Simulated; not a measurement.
# BiO2: the cost of one run

Method: DFT PBE, scalar-relativistic, plane waves, PAW.

## Step 1: The system as given

It takes space group P4_2/mmc (No. 131, tetragonal). The conventional cell has a = 4.879 Å, b = 4.879 Å, c = 4.596 Å, α = 90.00°, β = 90.00°, γ = 90.00°. Bi (site symmetry -4m2) is surrounded by 2 Bi at 2.30 Å. O (site symmetry m2m) has 1 O at 2.12 Å as nearest neighbours.

Structure file:

```xyz
6
Lattice="4.8789 0.0000 0.0000 0.0000 4.8789 0.0000 0.0000 0.0000 4.5962" Properties=species:S:1:pos:R:3 pbc="T T T"
Bi    2.4394    2.4394    1.1491
Bi    2.4394    2.4394    3.4472
O     1.0622    0.0000    0.0000
O     3.8167    0.0000    0.0000
O     0.0000    1.0622    2.2981
O     0.0000    3.8167    2.2981
```

The cell is invented: random cell by space group and Wyckoff sites (P4_2/mmc, No. 131). Its size is a rough estimate.

## Step 2: The guess as it stands, on a coarse mesh

The input, input.yaml:

```yaml
crystal:
  lattice:
    - [4.87889953, 0.0, 0.0]
    - [0.0, 4.87889953, 0.0]
    - [0.0, 0.0, 4.59620918]
  atoms:
    - { symbol: Bi, position: [0.5, 0.5, 0.25] }
    - { symbol: Bi, position: [0.5, 0.5, 0.75] }
    - { symbol: O, position: [0.21771211, 0.0, 0.0] }
    - { symbol: O, position: [0.78228789, 0.0, 0.0] }
    - { symbol: O, position: [0.0, 0.21771211, 0.5] }
    - { symbol: O, position: [0.0, 0.78228789, 0.5] }
basis:
  ecutwfc: 420
kpoints:
  mp_grid: { grid: [4, 4, 4] }
hamiltonian:
  xc: pbe
scf:
  occupations: { method: gaussian, width: 0.1 }
  lower_state_search: "off"
output:
  forces: true
  stress: true
  eigenvalues: true
```

Launch:

```console
$ dft run input.yaml --threads 1 --pin off --max-ram 2560MiB --backend cpu --events-out ev --progress --plain --runs-dir out
```

**Question.** How long does this run take on 1 thread of Intel Xeon at 2.70GHz, shared host, and how much memory does it need?

About 3.7 s, with a peak of 0.39 GiB.
